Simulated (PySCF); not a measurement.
# C6H10FO+: a tour of settings, part 2 of 2

PySCF 2.14.0. Atoms count from 0. The steps go on from the part before.

## Step 5: NMR shieldings: PBE0/cc-pVDZ

What the job is given:

```
{"job": {"kind": "nmr", "xc": "PBE0", "basis": "cc-pVDZ", "pop": false, "scf": {"guess": "1e", "max_cycle": 64}}, "charge": 1, "multiplicity": 1}
C     -2.080866     1.726784    -0.670099
C     -2.010600     0.490428    -0.118560
C     -0.847681    -0.286807     0.060711
C     -0.919683    -1.641769     0.552465
C      0.541784     0.229954    -0.188269
F      0.626903     1.588356     0.007491
O      1.448105    -0.443556     0.566763
C      2.823235    -0.117774     0.338423
H     -1.232633     2.237591    -1.099373
H     -3.027060     2.245458    -0.714074
H     -2.929938     0.027642     0.224736
H     -0.244917    -2.312248     0.011590
H     -1.927766    -2.042787     0.604906
H     -0.457937    -1.634356     1.554946
H      0.723853     0.096097    -1.287322
H      3.002931     0.946927     0.490776
H      3.125851    -0.409568    -0.669888
H      3.377660    -0.694056     1.073843
```

Method: GIAO PBE0/cc-pVDZ NMR shielding, non-relativistic, gas phase.

The log of the run:

```text
final grid: 143784 points
cycle   1  E = -291.0715225327  dE =  1.140e+01  |g| = 1.146e+01  |ddm| = 8.963e+01
cycle   2  E = -277.7904797128  dE =  1.328e+01  |g| = 1.426e+01  |ddm| = 9.568e+01
cycle   3  E = -368.9512399746  dE = -9.116e+01  |g| = 9.444e+00  |ddm| = 6.103e+01
cycle   4  E = -347.1267566721  dE =  2.182e+01  |g| = 9.714e+00  |ddm| = 4.052e+01
cycle   5  E = -391.2989170993  dE = -4.417e+01  |g| = 6.014e+00  |ddm| = 3.618e+01
cycle   6  E = -382.8128459864  dE =  8.486e+00  |g| = 6.255e+00  |ddm| = 1.724e+01
cycle   7  E = -407.9384577375  dE = -2.513e+01  |g| = 1.735e+00  |ddm| = 1.281e+01
cycle   8  E = -408.5394631740  dE = -6.010e-01  |g| = 1.234e+00  |ddm| = 4.233e+00
cycle   9  E = -408.8823140741  dE = -3.429e-01  |g| = 5.022e-01  |ddm| = 2.370e+00
cycle  10  E = -408.9438288730  dE = -6.151e-02  |g| = 1.310e-01  |ddm| = 8.850e-01
cycle  11  E = -408.9472466475  dE = -3.418e-03  |g| = 6.515e-02  |ddm| = 2.626e-01
cycle  12  E = -408.9481350692  dE = -8.884e-04  |g| = 2.044e-02  |ddm| = 1.127e-01
cycle  13  E = -408.9482717277  dE = -1.367e-04  |g| = 7.044e-03  |ddm| = 4.115e-02
cycle  14  E = -408.9482858082  dE = -1.408e-05  |g| = 2.870e-03  |ddm| = 1.733e-02
cycle  15  E = -408.9482878056  dE = -1.997e-06  |g| = 5.687e-04  |ddm| = 5.270e-03
cycle  16  E = -408.9482878723  dE = -6.668e-08  |g| = 3.781e-04  |ddm| = 1.440e-03
cycle  17  E = -408.9482879064  dE = -3.405e-08  |g| = 9.194e-05  |ddm| = 6.426e-04
cycle  18  E = -408.9482879095  dE = -3.106e-09  |g| = 2.716e-05  |ddm| = 2.372e-04
cycle  19  E = -408.9482879099  dE = -3.940e-10  |g| = 1.129e-05  |ddm| = 1.060e-04
converged SCF energy = -408.9482879099

GIAO shielding tensors (ppm)
atom      isotropic    diamagn.    paramagn.     s11        s22        s33       span
  0 C        6.465     255.982    -249.518   -107.454    -56.869    183.717    291.171
  1 C       58.524     253.008    -194.484    -37.327     49.870    163.029    200.356
  2 C      -61.796     261.141    -322.937   -187.901   -149.341    151.854    339.755
  3 C      156.848     251.698     -94.849    126.320    171.560    172.665     46.346
  4 C       87.170     251.545    -164.375     64.297     93.758    103.454     39.157
  5 F      316.265     474.925    -158.661    235.655    338.243    374.896    139.241
  6 O      258.965     393.502    -134.538    179.740    291.731    305.423    125.683
  7 C      142.056     243.186    -101.130    108.958    119.474    197.738     88.781
  8 H       22.264      33.082     -10.818     15.902     22.173     28.716     12.814
  9 H       22.566      25.538      -2.972     17.653     23.594     26.452      8.800
 10 H       23.578      29.503      -5.925     21.354     21.747     27.632      6.277
 11 H       27.664      29.970      -2.306     23.273     28.362     31.357      8.084
 12 H       28.397      28.724      -0.326     24.535     27.494     33.164      8.629
 13 H       27.479      29.351      -1.873     22.730     28.182     31.524      8.794
 14 H       25.071      33.113      -8.043     21.446     25.909     27.857      6.410
 15 H       27.433      28.824      -1.391     22.970     26.005     33.325     10.355
 16 H       27.922      28.730      -0.808     24.510     25.405     33.850      9.340
 17 H       27.373      27.659      -0.287     23.487     25.386     33.245      9.758
```

It took 29 s on 1 thread of Arm Neoverse V1, shared host; peak memory 0.9 GiB.

Despite a poor start guess, the SCF converged in 19 cycles.

Shifts follow as δ = σ(reference) − σ, with reference shieldings (ppm) from runs at the same level and on the same kind of geometry: ¹H TMS 31.75, ¹³C TMS 199.1, ¹⁹F CFCl3 194.6, ¹⁷O H2O 345.0. The references are single molecules in the gas phase, so shifts against H2O, NH3, PH3, H3PO4 or CFCl3 are not on the usual liquid scales and can be off by tens of ppm. Atoms listed in one row are averaged.

| atoms | environment | σ (ppm) | δ (ppm) |
| --- | --- | --- | --- |
| C2 | carbocation centre | -61.8 | 260.9 |
| C0 | terminal =CH2 carbon | 6.5 | 192.7 |
| C1 | alkene CH | 58.5 | 140.6 |
| C4 | sp3 CH bonded to F and O | 87.2 | 112.0 |
| C7 | methyl carbon bonded to O | 142.1 | 57.1 |
| C3 | methyl carbon | 156.8 | 42.3 |
| H8 | hydrogen on a terminal =CH2 carbon | 22.26 | 9.48 |
| H9 | hydrogen on a terminal =CH2 carbon | 22.57 | 9.18 |
| H10 | hydrogen on an alkene CH | 23.58 | 8.17 |
| H14 | hydrogen on an sp3 CH bonded to F and O | 25.07 | 6.68 |
| H15, H16, H17 | hydrogen on a methyl carbon bonded to O | 27.58 | 4.17 |
| H11, H12, H13 | hydrogen on a methyl carbon | 27.85 | 3.90 |
| F5 | fluorine on an sp3 carbon | 316.3 | -121.7 |
| O6 | ether oxygen | 259.0 | 86.1 |

## Step 6: J couplings: X3LYP/def2-SVP

What the job is given:

```
{"job": {"kind": "j", "xc": "X3LYP", "basis": "def2-SVP", "scf": {"max_cycle": 97}}, "charge": 1, "multiplicity": 1}
C     -1.100778     0.913469    -0.354482
C     -1.063607     0.259436    -0.062718
C     -0.448423    -0.151721     0.032116
C     -0.486512    -0.868496     0.292254
C      0.286604     0.121646    -0.099594
F      0.331632     0.840240     0.003963
O      0.766048    -0.234641     0.299818
C      1.493491    -0.062302     0.179026
H     -0.652063     1.183686    -0.581568
H     -1.601315     1.187847    -0.377745
H     -1.549937     0.014623     0.118885
H     -0.129561    -1.223179     0.006131
H     -1.019788    -1.080634     0.319995
H     -0.242249    -0.864574     0.822566
H      0.382918     0.050835    -0.680993
H      1.588550     0.500924     0.259621
H      1.653575    -0.216661    -0.354371
H      1.786782    -0.367156     0.568063
```

Level: X3LYP/def2-SVP indirect spin-spin coupling, non-relativistic, gas phase.

The log of the run:

```text
final grid: 143784 points
cycle   1  E = -389.0993056142  dE =  3.469e+01  |g| = 3.358e+00  |ddm| = 3.197e+02
cycle   2  E = -381.6835646816  dE =  7.416e+00  |g| = 6.885e+00  |ddm| = 1.930e+03
cycle   3  E = -390.6930432549  dE = -9.009e+00  |g| = 8.707e-01  |ddm| = 2.005e+03
cycle   4  E = -390.7907884752  dE = -9.775e-02  |g| = 3.371e-01  |ddm| = 4.095e+01
cycle   5  E = -390.8074788442  dE = -1.669e-02  |g| = 8.980e-02  |ddm| = 6.693e+00
cycle   6  E = -390.8085930543  dE = -1.114e-03  |g| = 2.426e-02  |ddm| = 1.346e+00
cycle   7  E = -390.8086806371  dE = -8.758e-05  |g| = 6.243e-03  |ddm| = 3.254e-01
cycle   8  E = -390.8086861829  dE = -5.546e-06  |g| = 1.334e-03  |ddm| = 1.148e-01
cycle   9  E = -390.8086865431  dE = -3.602e-07  |g| = 3.323e-04  |ddm| = 4.217e-02
cycle  10  E = -390.8086865757  dE = -3.254e-08  |g| = 1.013e-04  |ddm| = 1.609e-02
cycle  11  E = -390.8086865783  dE = -2.626e-09  |g| = 2.685e-05  |ddm| = 4.651e-03
cycle  12  E = -390.8086865785  dE = -2.383e-10  |g| = 1.080e-05  |ddm| = 1.415e-03
converged SCF energy = -390.8086865785

Indirect spin-spin couplings (Hz)
  i      j    bonds     total        FC       PSO       DSO        SD
  0 C    1 C    1   -245.705  -222.739   -25.756     2.789         -
  0 C    2 C    2     -4.225   -21.686    17.399     0.063         -
  0 C    3 C    3     -3.519    -7.800     5.046    -0.765         -
  0 C    4 C    3      3.842     3.122     0.447     0.273         -
  0 C    5 F    4    275.157   265.870     6.735     2.206     0.345
  0 C    6 O    4      2.824     3.258    -0.794     0.360         -
  0 C    7 C    5    -11.085   -10.212    -0.276    -0.597         -
  0 C    8 H    1   -113.354  -102.633   -24.989    14.268         -
  0 C    9 H    1   -109.508   -97.470   -24.403    12.365         -
  0 C   10 H    2      5.750    16.162    -8.241    -2.172         -
  0 C   11 H    4     48.613    47.218     4.441    -3.046         -
  0 C   12 H    4      1.143    -1.145     4.662    -2.374         -
  0 C   13 H    4     -2.371    -2.778     3.326    -2.919         -
  0 C   14 H    4     10.117    10.702    -0.803     0.218         -
  0 C   15 H    6     -2.360    -1.481     0.770    -1.649         -
  0 C   16 H    6     -2.361    -2.223     1.676    -1.814         -
  0 C   17 H    6     -3.458    -2.358     1.314    -2.414         -
  1 C    2 C    1   -146.668  -137.836   -12.571     3.740         -
  1 C    3 C    2     13.307    14.663    -1.449     0.092         -
  1 C    4 C    2     17.979    18.552    -1.128     0.555         -
  1 C    5 F    3    318.007   322.848    -5.075     0.847    -0.614
  1 C    6 O    3    -10.897   -10.696    -0.528     0.327         -
  1 C    7 C    4      1.786     2.254     0.299    -0.767         -
  1 C    8 H    2     14.196    24.218    -8.528    -1.494         -
  1 C    9 H    2    -12.380    -2.439    -8.261    -1.680         -
  1 C   10 H    1    -37.086   -43.035   -11.362    17.311         -
  1 C   11 H    3      7.647     9.307     1.282    -2.943         -
  1 C   12 H    3     48.788    50.197    -3.091     1.682         -
  1 C   13 H    3     -7.837    -5.751    -0.339    -1.747         -
  1 C   14 H    3     12.998    14.377    -1.019    -0.359         -
  1 C   15 H    5     -2.484    -1.762     1.697    -2.419         -
  1 C   16 H    5      1.920     2.674     1.637    -2.391         -
  1 C   17 H    5     -1.696    -0.774     1.767    -2.688         -
  2 C    3 C    1    -68.707   -48.836   -23.097     3.226         -
  2 C    4 C    1    -80.153   -72.832   -11.931     4.610         -
  2 C    5 F    2    -81.831   -16.543   -56.921     1.411    -9.778
  2 C    6 O    2     31.430    27.516     4.302    -0.388         -
  2 C    7 C    3     33.221    31.173     2.883    -0.834         -
  2 C    8 H    3     84.812    83.042     0.954     0.815         -
  2 C    9 H    3     39.194    30.258    12.176    -3.240         -
  2 C   10 H    2     21.235    27.400    -7.076     0.910         -
  2 C   11 H    2     38.479    51.076   -13.926     1.329         -
  2 C   12 H    2    -18.057    -7.112   -11.662     0.717         -
  2 C   13 H    2     -3.300     1.599    -7.505     2.605         -
  2 C   14 H    2    -57.591   -60.725    -0.674     3.807         -
  2 C   15 H    4    -17.795   -17.484     2.576    -2.887         -
  2 C   16 H    4     -3.738    -2.876     1.332    -2.195         -
  2 C   17 H    4     -7.173    -7.642     3.306    -2.837         -
  3 C    4 C    2    -21.736   -19.881    -2.476     0.621         -
  3 C    5 F    3    108.134   118.934    -8.133    -3.175     0.508
  3 C    6 O    3    -58.213   -59.442     1.630    -0.402         -
  3 C    7 C    4     10.699    10.639     0.704    -0.644         -
  3 C    8 H    4      0.289    -1.024     4.273    -2.960         -
  3 C    9 H    4      0.350    -0.339     3.471    -2.782         -
  3 C   10 H    3     69.273    70.791    -2.821     1.303         -
  3 C   11 H    1    -43.191   -51.722    -6.611    15.143         -
  3 C   12 H    1    -96.691  -102.467    -8.741    14.517         -
  3 C   13 H    1     19.630    10.602    -6.687    15.715         -
  3 C   14 H    3     22.999    23.568     0.544    -1.114         -
  3 C   15 H    5     -4.577    -4.104     2.491    -2.964         -
  3 C   16 H    5     -1.682    -1.308     1.368    -1.742         -
  3 C   17 H    5     -1.122    -1.251     1.619    -1.490         -
  4 C    5 F    1   1263.107  1294.984   -48.367    13.406     3.085
  4 C    6 O    1    -79.865   -85.945     8.488    -2.408         -
  4 C    7 C    2    -33.820   -31.789    -2.052     0.020         -
  4 C    8 H    4     -1.436    -1.457    -2.439     2.459         -
  4 C    9 H    4      4.208     4.732     1.791    -2.315         -
  4 C   10 H    3    -48.996   -47.448     1.169    -2.717         -
  4 C   11 H    3     22.052    22.205    -2.918     2.764         -
  4 C   12 H    3     21.839    24.184     0.285    -2.630         -
  4 C   13 H    3     46.288    47.240    -2.382     1.430         -
  4 C   14 H    1     68.701    54.037   -11.695    26.360         -
  4 C   15 H    3     -9.184    -7.775    -1.938     0.529         -
  4 C   16 H    3     38.087    38.317    -1.313     1.083         -
  4 C   17 H    3      1.157     3.811     1.684    -4.339         -
  5 F    6 O    2   -103.068  -132.002    28.215     0.044     0.675
  5 F    7 C    3    259.516   262.571    -4.729    -0.082     1.756
  5 F    8 H    5     71.397    81.775   -31.833    22.279    -0.824
  5 F    9 H    5     -4.276    -8.022    10.052    -6.052    -0.254
  5 F   10 H    4     49.983    44.639    16.262   -11.845     0.927
  5 F   11 H    4    -64.418   -53.290     1.746   -13.715     0.841
  5 F   12 H    4     -8.053     5.438     0.311   -13.545    -0.257
  5 F   13 H    4    -25.291    -9.523    -5.935    -8.342    -1.489
  5 F   14 H    2   -214.526  -240.766    21.584     4.080     0.576
  5 F   15 H    4     35.118    37.880   -13.151    13.586    -3.197
  5 F   16 H    4    167.893   167.573     7.279    -5.523    -1.435
  5 F   17 H    4     51.605    55.356     9.455   -12.491    -0.715
  6 O    7 C    1    -84.696   -87.844     4.592    -1.443         -
  6 O    8 H    5      1.113     0.532    -0.807     1.388         -
  6 O   10 H    4     -9.124    -9.782    -0.850     1.508         -
  6 O   11 H    4     -2.426    -2.691     2.410    -2.145         -
  6 O   12 H    4    -16.288   -16.350    -1.221     1.283         -
  6 O   13 H    4    -32.799   -33.879     3.942    -2.862         -
  6 O   14 H    2     -4.101    -1.846    -1.903    -0.351         -
  6 O   15 H    2     -3.835    -1.369    -2.421    -0.045         -
  6 O   16 H    2     -7.127    -4.400    -2.665    -0.062         -
  6 O   17 H    2     10.758    11.461     0.060    -0.763         -
  7 C    8 H    6     -1.337    -0.889     1.384    -1.831         -
  7 C    9 H    6     -1.720    -0.494     1.184    -2.410         -
  7 C   10 H    5     -9.626    -8.920     2.346    -3.052         -
  7 C   11 H    5     15.632    15.701     1.251    -1.319         -
  7 C   12 H    5     -2.340    -1.764     2.645    -3.222         -
  7 C   13 H    5     -5.415    -5.167     1.652    -1.900         -
  7 C   14 H    3      2.442     3.028    -1.012     0.427         -
  7 C   15 H    1    -51.579   -59.523    -8.357    16.301         -
  7 C   16 H    1    -62.866   -72.399    -6.425    15.958         -
  7 C   17 H    1    -85.257   -93.933    -6.668    15.345         -
  8 H    9 H    2     17.900    29.211     3.755   -15.066         -
  8 H   10 H    3    -52.309   -36.329     7.729   -23.710         -
  8 H   11 H    5     -9.233    -6.541     7.469   -10.161         -
  8 H   12 H    5      1.539     2.729    10.186   -11.376         -
  8 H   13 H    5     15.531    18.865     8.155   -11.488         -
  8 H   14 H    5     -1.517    -3.220    -8.936    10.639         -
  8 H   15 H    7      1.697     1.987     3.353    -3.644         -
  8 H   16 H    7      1.546     2.309     3.675    -4.438         -
  8 H   17 H    7     -2.041     0.113     7.195    -9.349         -
  9 H   10 H    3    -16.961   -13.428    -3.584     0.050         -
  9 H   11 H    5     -1.056     0.480     9.975   -11.510         -
  9 H   12 H    5     -1.567    -0.185     5.684    -7.065         -
  9 H   13 H    5     -3.580    -1.591     8.447   -10.436         -
  9 H   14 H    5     -7.795    -3.482     4.983    -9.295         -
  9 H   15 H    7     -2.454    -0.029     5.019    -7.443         -
  9 H   16 H    7     -1.881     0.288     5.866    -8.035         -
  9 H   17 H    7     -3.146    -0.366     6.097    -8.876         -
 10 H   11 H    4     42.516    46.620     6.933   -11.037         -
 10 H   12 H    4     19.815    15.628   -14.971    19.158         -
 10 H   13 H    4     37.658    39.886     2.417    -4.645         -
 10 H   14 H    4     -4.819    -0.452     8.979   -13.347         -
 10 H   15 H    6     -6.743    -3.873     7.781   -10.652         -
 10 H   16 H    6     -4.070    -1.325     7.472   -10.218         -
 10 H   17 H    6     -4.691    -2.106     7.067    -9.652         -
 11 H   12 H    2     44.069    43.675    10.114    -9.719         -
 11 H   13 H    2     55.787    51.096     3.393     1.299         -
 11 H   14 H    4     75.798    74.611    -5.491     6.678         -
 11 H   15 H    6      6.296     8.698     8.886   -11.288         -
 11 H   16 H    6      7.860     7.434    -0.074     0.501         -
 11 H   17 H    6      6.690     6.815     2.276    -2.401         -
 12 H   13 H    2    -17.085   -18.578     9.431    -7.938         -
 12 H   14 H    4     -1.439     1.991     8.338   -11.768         -
 12 H   15 H    6     -3.851    -0.931     9.436   -12.356         -
 12 H   16 H    6     -4.770    -2.397     7.539    -9.912         -
 12 H   17 H    6     -3.244    -1.360     7.292    -9.175         -
 13 H   14 H    4     55.708    59.316    10.469   -14.077         -
 13 H   15 H    6     -9.032    -7.112     6.874    -8.794         -
 13 H   16 H    6     -4.364    -2.696     7.106    -8.774         -
 13 H   17 H    6     -7.821    -8.380     1.048    -0.489         -
 14 H   15 H    4      3.451     4.695     2.196    -3.441         -
 14 H   16 H    4      9.716     5.804   -12.782    16.693         -
 14 H   17 H    4     -6.815    -1.979    10.636   -15.472         -
 15 H   16 H    2    -26.374   -26.189     7.551    -7.736         -
 15 H   17 H    2     -7.705    -6.245     7.252    -8.713         -
 16 H   17 H    2     -8.531    -7.477     8.633    -9.687         -
```

Wall time 36 s (1 thread of Arm Neoverse V1, shared host); peak memory 0.87 GiB.

It converged, yet the result is unsound: all coordinates were scaled by 0.529, as when Å and bohr are mixed up. Its HOMO lies at -11.34 eV, against -12.37 eV in step 3 (PBE0/3-21G), a different level, so the two don't compare directly.

## Step 7: What came out

What follows sums up all 2 parts.

```
                                                             quantity                                            value
                                      lowest singlet (PW91/def2-SVPD)                      1.43 eV (864 nm), f = 0.004
                             brightest single state of those computed                     state 10, 5.67 eV, f = 0.308
                                                       lowest triplet                                          1.28 eV
                           largest coupling of the table (PBE0/3-21G)                         ¹J(C,F) C4–F5, -271.8 Hz
                                ¹³C shifts against TMS (PBE0/cc-pVDZ)       260.9, 192.7, 140.6, 112.0, 57.1, 42.3 ppm
¹H shifts against TMS (PBE0/cc-pVDZ, means over atoms taken as alike)           9.48, 9.18, 8.17, 6.68, 4.17, 3.90 ppm
                              ¹⁹F shifts against CFCl3 (PBE0/cc-pVDZ)                                       -121.7 ppm
                                ¹⁷O shifts against H2O (PBE0/cc-pVDZ)                                         86.1 ppm
                                        property runs in this session  5, of which 1 failed and 1 gave unsound results
```

**Reading.** Single values in the summary come from the first sound run of each kind (PW91/def2-SVPD; PBE0/3-21G; PBE0/cc-pVDZ), which need not be the best level. The lowest singlet, at 1.43 eV, is HOMO→LUMO 0.98 and is weak; of the 12 states computed, the strongest absorption comes from state 10 at 5.67 eV. State 2 absorbs in the visible (485 nm). The lowest triplet lies 0.15 eV below the lowest singlet. The lowest singlet moves an electron between orbitals on different atoms, a charge-transfer state, which PW91 without long-range exact exchange places too low; its energy and rank are unsure. The basis of PBE0/3-21G has no polarisation functions, so its couplings are far from converged. In the run at PBE0/3-21G, the largest coupling of the table is C4–F5, -271.8 Hz, of which the Fermi-contact term gives -287.8 Hz. Couplings across rotatable bonds belong to this one conformer; where others are populated, the observed values are averages. At PBE0/cc-pVDZ: The widest tensor belongs to C2: span 340 ppm, with a paramagnetic part of -323 ppm. Couplings from bases without tight functions are rough.
